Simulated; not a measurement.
# (111) superlattice of 16 and 2 atomic planes of Si and Ge, in-plane a of Si, 18 atoms

Aim: a base single point, then the same cell under other settings, to see what each one moves.

All numbers are computed with an electronic-structure code (PAW, plane waves).

### Step 1. The starting cell

18 atoms (16 Si, 2 Ge); a = 3.842 Å, b = 3.842 Å, c = 28.475 Å, α = 90.00°, β = 90.00°, γ = 120.00°. All atoms were shaken off their sites by about 0.10 Å along each axis.

### Step 2. PBEsol on the given atoms

Contents of in.yaml:

```yaml
crystal:
  lattice:
    - [2.716395, -2.716395, 0.000000]
    - [0.000000, 2.716395, -2.716395]
    - [16.440003, 16.440003, 16.440003]
  atoms:
    - { symbol: Si, position: [0.009083, 0.994819, 0.006215] }
    - { symbol: Si, position: [0.997528, 0.972977, 0.332692] }
    - { symbol: Si, position: [0.976433, 0.017489, 0.662494] }
    - { symbol: Si, position: [0.000179, 0.024255, 0.078417] }
    - { symbol: Si, position: [0.026686, 0.037100, 0.408150] }
    - { symbol: Si, position: [0.014388, 0.014019, 0.740978] }
    - { symbol: Si, position: [0.389511, 0.684519, 0.114538] }
    - { symbol: Si, position: [0.349534, 0.606500, 0.439321] }
    - { symbol: Si, position: [0.338375, 0.682749, 0.767512] }
    - { symbol: Si, position: [0.353128, 0.678496, 0.192840] }
    - { symbol: Si, position: [0.350574, 0.678895, 0.523442] }
    - { symbol: Si, position: [0.401943, 0.696844, 0.851395] }
    - { symbol: Si, position: [0.682004, 0.343190, 0.218644] }
    - { symbol: Si, position: [0.641948, 0.287881, 0.544281] }
    - { symbol: Si, position: [0.725066, 0.417281, 0.303336] }
    - { symbol: Si, position: [0.647425, 0.334044, 0.631338] }
    - { symbol: Ge, position: [0.641990, 0.309726, 0.882977] }
    - { symbol: Ge, position: [0.689567, 0.383173, 0.977067] }
kpoints:
  mp_grid: { grid: [4, 4, 1] }
hamiltonian:
  xc: pbesol
scf:
  occupations: { method: fermi_dirac, width: 0.01 }
output:
  forces: true
  eigenvalues: true
  stress: true
  populations: true
```

Started as:

```console
dft run in.yaml --threads 7 --pin off --max-ram 13300MiB --runs-dir r --events-out ev --progress --plain
```

### Step 3. Variant: density threshold 1e-12 eV, occupations tetrahedron, dispersion D3(BJ)

Edit in.yaml of step 2 so:

```diff
@@ -28,4 +28,7 @@
   xc: pbesol
+  dispersion: d3bj
 scf:
-  occupations: { method: fermi_dirac, width: 0.01 }
+  occupations: { method: tetrahedron }
+  max_iter: 90
+  convergence: { dr2_threshold: 1e-12 }
 output:
@@ -34,2 +37 @@
   stress: true
-  populations: true
```

### Step 4. Variant: mixer broyden

Edit in.yaml of step 3 so:

```diff
@@ -28,7 +28,6 @@
   xc: pbesol
-  dispersion: d3bj
 scf:
-  occupations: { method: tetrahedron }
-  max_iter: 90
-  convergence: { dr2_threshold: 1e-12 }
+  occupations: { method: fermi_dirac, width: 0.01 }
+  max_iter: 60
+  mixing: { algorithm: broyden }
 output:
```

### Step 5. Changed settings: at most 14 cycles

Edit in.yaml of step 4 so:

```diff
@@ -30,4 +30,3 @@
   occupations: { method: fermi_dirac, width: 0.01 }
-  max_iter: 60
-  mixing: { algorithm: broyden }
+  max_iter: 14
 output:
```

### Step 6. Run again with charge changed by -1

Edit in.yaml of step 5 so:

```diff
@@ -28,5 +28,6 @@
   xc: pbesol
+total_charge: -1
 scf:
   occupations: { method: fermi_dirac, width: 0.01 }
-  max_iter: 14
+  max_iter: 60
 output:
```

### Step 7. Run again with xc grid 1

Edit in.yaml of step 6 so:

```diff
@@ -26,5 +26,5 @@
   mp_grid: { grid: [4, 4, 1] }
+basis: { xc_grid: 1 }
 hamiltonian:
   xc: pbesol
-total_charge: -1
 scf:
```

Before running it: what results should come out? Wanted: for each run, settings; status; energy from base; forces from base.

The runs gave:

| settings | status | cycles | time | energy from base (meV/atom) | forces from base (eV/Å rms) | filled to empty level on the mesh (eV) |
| --- | --- | --- | --- | --- | --- | --- |
| base | converged | 8 | 3.7 s (7 CPU threads) | 0 | 0 | none |
| density threshold 1e-12 eV, occupations tetrahedron, dispersion D3(BJ) | converged | 19 | 4.7 s (7 CPU threads) | - | 0.060 | - |
| mixer broyden | converged | 12 | 3.4 s (7 CPU threads) | 0.0 | 0.000 | - |
| at most 14 cycles | converged | 9 | 3.1 s (7 CPU threads) | 0.0 | 0.000 | - |
| charge changed by -1 | converged | 12 | 4.4 s (7 CPU threads) | - | 0.085 | - |
| xc grid 1 | converged | 9 | 3 s (7 CPU threads) | 0.0 | 0.000 | - |

The base run shows no spacing between filled and empty levels on this coarse mesh with displaced atoms and smearing, so occupations can shift between runs, and part of each change may come from that and not from the setting itself.

**What this shows.** Among these variants the forces move most with charge changed by -1 (0.085 eV/Å rms).

Time and hardware: 6 timed runs behind this (PBEsol single point; inputs of 18 atoms) took 3 to 4.7 s of wall time each (median 3.5 s), on 7 threads of Arm Neoverse V2. The hosts were shared, and the program was a development build.
